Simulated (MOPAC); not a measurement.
**CH7N2Si (SMILES C[Si](N)N): MNDO**

Aim: the adiabatic ionisation energy of CH7N2Si at MNDO, from 2 runs. 

The calculation is run with MOPAC 23.2.5.

13 further runs of the same task are left out: 13 set aside as unsound or not needed.

### Step 1. The structure to begin with

CH7N2Si: 11 atoms, total charge 0, spin state doublet. SMILES: `C[Si](N)N`. All atoms were displaced at random from a relaxed shape. The run starts from this shape.

Bond lengths: C1–Si2 1.871 Å, Si2–N3 1.728 Å, Si2–N4 1.712 Å, C1–H5 1.095 Å, C1–H6 1.063 Å, C1–H7 1.092 Å, N3–H8 0.988 Å, N3–H9 1.033 Å, N4–H10 0.997 Å, N4–H11 0.994 Å. Some angles: C1–Si2–N3 105.3°, C1–Si2–N4 117.9°, N3–Si2–N4 105.3°, Si2–C1–H5 108.7°, Si2–C1–H6 112.9°, Si2–C1–H7 109.6°, Si2–N3–H8 119.4°, Si2–N3–H9 120.3°, Si2–N4–H10 121.6°, Si2–N4–H11 123.3°.

### Step 2. A geometry optimisation at MNDO

run.mop

```
MNDO CYCLES=300 GNORM=0.01 DOUBLET DISP EF BONDS UHF PRECISE THREADS=1 AUX(PRECISION=6)
CH7N2Si, MNDO
C[Si](N)N
C     -0.709355     1.389852    -0.245258
Si     0.614252     0.120697     0.128167
N     -0.024347    -0.838190     1.415949
N      1.025470    -0.993250    -1.105543
H     -0.389343     1.988798    -1.104346
H     -0.916212     2.026765     0.579824
H     -1.628118     0.882738    -0.547232
H      0.523089    -1.566892     1.796302
H     -0.595775    -0.401783     2.158018
H      0.453095    -1.784957    -1.306928
H      1.723489    -0.816619    -1.790737
```

Command:

```bash
mopac run.mop
```

run.out:

```text
MOPAC v23.2.5
MNDO CALCULATION RESULTS
[...]
 *  GNORM      - EXIT WHEN GRADIENT NORM DROPS BELOW 0.010
[...]
           Empirical Formula: C H7 N2 Si  =    11 atoms
      MOLECULAR POINT GROUP   :   C1
[...]
 CYCLE:     1 TIME:   0.004 TIME LEFT:  2.00D  GRAD.:   100.858 HEAT: -16.65635
[...]
 CYCLE:    83 TIME:   0.004 TIME LEFT:  2.00D  GRAD.:     0.010 HEAT: -22.96510
[...]
     SCF FIELD WAS ACHIEVED
[...]
                              SUM =        -22.96510 KCAL/MOL = FINAL HEAT OF FORMATION
          TOTAL ENERGY            =       -730.53873 EV
          ELECTRONIC ENERGY       =      -2273.00221 EV
          CORE-CORE REPULSION     =       1542.46348 EV
          COSMO AREA              =        115.49 SQUARE ANGSTROMS
          COSMO VOLUME            =        104.00 CUBIC ANGSTROMS
          GRADIENT NORM           =          0.00985          =       0.00297 PER ATOM
          IONIZATION POTENTIAL    =          7.042172 EV
          ALPHA SOMO LUMO (EV)    =         -7.042  2.755
          BETA  SOMO LUMO (EV)    =         -9.639  1.058
          NO. OF ALPHA ELECTRONS  =         13
          NO. OF BETA  ELECTRONS  =         12
          MOLECULAR WEIGHT        =         75.1652         POINT GROUP:  C1
[...]
              NET ATOMIC CHARGES AND DIPOLE CONTRIBUTIONS
  ATOM NO.   TYPE          CHARGE      No. of ELECS.   s-Pop       p-Pop
    1          C          -0.275144        4.2751     1.25560     3.01954
    2         Si           1.051073        2.9489     1.12751     1.82141
    3          N          -0.658025        5.6580     1.52107     4.13696
    4          N          -0.643070        5.6431     1.54286     4.10021
    5          H          -0.000929        1.0009     1.00093
    6          H          -0.000299        1.0003     1.00030
    7          H          -0.001841        1.0018     1.00184
    8          H           0.136699        0.8633     0.86330
    9          H           0.133625        0.8664     0.86637
   10          H           0.129183        0.8708     0.87082
   11          H           0.128729        0.8713     0.87127
 DIPOLE           X         Y         Z       TOTAL
 POINT-CHG.     1.841     1.120     0.497     2.212
 HYBRID        -1.376    -1.137    -0.515     1.858
 SUM            0.465    -0.017    -0.018     0.466
[...]
                    (S**2)  =    0.757948
[...]
 * JOB ENDED NORMALLY *
[...]
```

It took 0.34 s on 1 thread of Intel Xeon Platinum 8259CL at 2.50GHz (Skylake/Cascade Lake), shared host.

Step by step:

```
step  energy from the first frame kept (eV)  largest force (eV/Å)
   0                                 0.0000                2.6735
   4                                -0.1719                0.6833
   8                                -0.1966                0.4247
  12                                -0.2123                0.3133
  16                                -0.2191                0.1476
  20                                -0.2252                0.0849
  24                                -0.2339                0.2800
  28                                -0.2437                0.3143
  32                                -0.2481                0.0652
  36                                -0.2505                0.0544
  40                                -0.2586                0.1675
  44                                -0.2641                0.0678
  48                                -0.2688                0.1499
  52                                -0.2706                0.0602
  56                                -0.2722                0.0161
  60                                -0.2724                0.0306
  64                                -0.2726                0.0236
  68                                -0.2734                0.0565
  72                                -0.2735                0.0136
  76                                -0.2736                0.0040
  80                                -0.2736                0.0028
  82                                -0.2736                0.0002
```

After the run. Bond lengths: C1–Si2 1.801 Å, Si2–N3 1.698 Å, Si2–N4 1.711 Å, C1–H5 1.107 Å, C1–H6 1.107 Å, C1–H7 1.108 Å, N3–H8 0.988 Å, N3–H9 0.988 Å, N4–H10 0.990 Å, N4–H11 0.990 Å. Some angles: C1–Si2–N3 114.3°, C1–Si2–N4 113.6°, N3–Si2–N4 110.0°, Si2–C1–H5 111.7°, Si2–C1–H6 111.6°, Si2–C1–H7 112.4°, Si2–N3–H8 124.0°, Si2–N3–H9 123.8°, Si2–N4–H10 121.8°, Si2–N4–H11 121.3°.

### Step 3. The singlet cation: a structure relaxation at MNDO

run.mop

```
CHARGE=1 CYCLES=300 GNORM=0.05 DISP MNDO AUX(PRECISION=9) THREADS=1
optimise of CH7N2Si

C -0.619366 1 1.394492 1 -0.303806 1
Si 0.523966 1 0.081663 1 0.157725 1
N 0.044582 1 -0.815057 1 1.517939 1
N 0.912458 1 -0.973801 1 -1.131738 1
H -0.228366 1 2.001953 1 -1.142068 1
H -0.801743 1 2.091055 1 0.536570 1
H -1.605695 1 1.002784 1 -0.620532 1
H 0.336263 1 -1.741000 1 1.700802 1
H -0.706754 1 -0.560238 1 2.107073 1
H 1.431929 1 -1.803678 1 -0.987520 1
H 1.074877 1 -0.631528 1 -2.045897 1
```

Command:

```bash
mopac run.mop
```

run.out:

```text
MOPAC v23.2.5
MNDO CALCULATION RESULTS
[...]
 *  GNORM      - EXIT WHEN GRADIENT NORM DROPS BELOW 0.050
[...]
           Empirical Formula: C H7 N2 Si  =    11 atoms
      MOLECULAR POINT GROUP   :   C1
[...]
 CYCLE:     1 TIME:   0.004 TIME LEFT:  2.00D  GRAD.:   116.409 HEAT:  132.1883
[...]
 CYCLE:    39 TIME:   0.000 TIME LEFT:  2.00D  GRAD.:     0.046 HEAT:  112.6952
[...]
     SCF FIELD WAS ACHIEVED
[...]
                              SUM =        112.69523 KCAL/MOL = FINAL HEAT OF FORMATION
          TOTAL ENERGY            =       -724.65594 EV
          ELECTRONIC ENERGY       =      -2268.32350 EV
          CORE-CORE REPULSION     =       1543.66756 EV
          COSMO AREA              =        113.73 SQUARE ANGSTROMS
          COSMO VOLUME            =        101.38 CUBIC ANGSTROMS
          GRADIENT NORM           =          0.04617          =       0.01392 PER ATOM
          IONIZATION POTENTIAL    =         15.827909 EV
          HOMO LUMO ENERGIES (EV) =        -15.828 -4.958
          NO. OF FILLED LEVELS    =         12
          MOLECULAR WEIGHT        =         75.1652         POINT GROUP:  Cs
[...]
                             CARTESIAN COORDINATES
   1    C       -0.609304965     1.455859682    -0.307962288
   2   Si        0.188304703    -0.094055196     0.045713407
   3    N        0.097789162    -0.825573975     1.515860565
   4    N        1.066851329    -0.918135450    -1.073905873
   5    H       -0.090165797     2.030198193    -1.099826523
   6    H       -0.660922438     2.118648548     0.577807010
   7    H       -1.651683145     1.310208337    -0.654914151
   8    H        0.522006319    -1.690645162     1.758469022
   9    H       -0.396074227    -0.460433322     2.296701911
  10    H        1.524574368    -1.787172716    -0.924185477
  11    H        1.216016799    -0.614034316    -2.007834805
           Empirical Formula: C H7 N2 Si  =    11 atoms
[...]
              NET ATOMIC CHARGES AND DIPOLE CONTRIBUTIONS
  ATOM NO.   TYPE          CHARGE      No. of ELECS.   s-Pop       p-Pop
    1          C          -0.329672        4.3297     1.23854     3.09113
    2         Si           1.662768        2.3372     0.92950     1.40773
    3          N          -0.665903        5.6659     1.49666     4.16924
    4          N          -0.665864        5.6659     1.49667     4.16920
    5          H           0.064860        0.9351     0.93514
    6          H           0.065005        0.9350     0.93500
    7          H           0.065813        0.9342     0.93419
    8          H           0.199906        0.8001     0.80009
    9          H           0.201596        0.7984     0.79840
   10          H           0.199854        0.8001     0.80015
   11          H           0.201637        0.7984     0.79836
 DIPOLE           X         Y         Z       TOTAL
 POINT-CHG.    -0.196     0.403    -0.087     0.457
 HYBRID         0.383    -0.771     0.172     0.878
 SUM            0.187    -0.368     0.084     0.421
[...]
 * JOB ENDED NORMALLY *
[...]
```

Wall time 0.12 s (1 thread of Intel Xeon Platinum 8259CL at 2.50GHz (Skylake/Cascade Lake), shared host).

The path in brief:

```
step  energy from the first frame kept (eV)  largest force (eV/Å)
   0                                 0.0000                3.7868
   2                                -0.4100                1.8660
   4                                -0.5655                1.2176
   6                                -0.6327                0.8994
   8                                -0.7014                0.9919
  10                                -0.7497                1.3441
  12                                -0.7906                0.9816
  14                                -0.8134                0.8324
  16                                -0.8351                0.2693
  18                                -0.8443                0.0902
  20                                -0.8452                0.0202
  22                                -0.8452                0.0092
  24                                -0.8453                0.0072
  26                                -0.8453                0.0068
  28                                -0.8453                0.0038
  30                                -0.8453                0.0019
  32                                -0.8453                0.0019
  34                                -0.8453                0.0018
  36                                -0.8453                0.0013
  38                                -0.8453                0.0010
```

After the run. Bond lengths: C1–Si2 1.779 Å, Si2–N3 1.645 Å, Si2–N4 1.645 Å, C1–H5 1.107 Å, C1–H6 1.107 Å, C1–H7 1.108 Å, N3–H8 0.994 Å, N3–H9 0.993 Å, N4–H10 0.994 Å, N4–H11 0.993 Å. Some angles: C1–Si2–N3 122.7°, C1–Si2–N4 122.7°, N3–Si2–N4 114.5°, Si2–C1–H5 112.6°, Si2–C1–H6 112.5°, Si2–C1–H7 111.7°, Si2–N3–H8 125.6°, Si2–N3–H9 124.5°, Si2–N4–H10 125.6°, Si2–N4–H11 124.5°.

### Step 4. Outcome

At MNDO:

```
                                                               quantity           value
                                   run 1, MNDO: total energy at the end    -26.84680 Eh
                                             run 1, MNDO: dipole moment          0.47 D
                                run 1, MNDO: HOMO energy (over α and β)        -7.04 eV
                                run 1, MNDO: LUMO energy (over α and β)         1.06 eV
                                         run 1, MNDO: heat of formation  -23.0 kcal/mol
                                                      run 1, MNDO: ⟨S²⟩           0.758
                                singlet cation: total energy at the end    -26.63061 Eh
                                            singlet cation: HOMO energy       -15.83 eV
                                            singlet cation: LUMO energy        -4.96 eV
                                          singlet cation: HOMO–LUMO gap        10.87 eV
                                      singlet cation: heat of formation  112.7 kcal/mol
adiabatic ionisation energy (to the singlet cation, no zero-point term)        5.883 eV
```

The adiabatic ionisation energy (to the singlet cation, no zero-point term) is 5.88 eV (136 kcal/mol). The optimisation (run 1, MNDO) took 82 steps and changed the energy by -0.274 eV. The optimisation (singlet cation) took 38 steps and changed the energy by -0.845 eV.
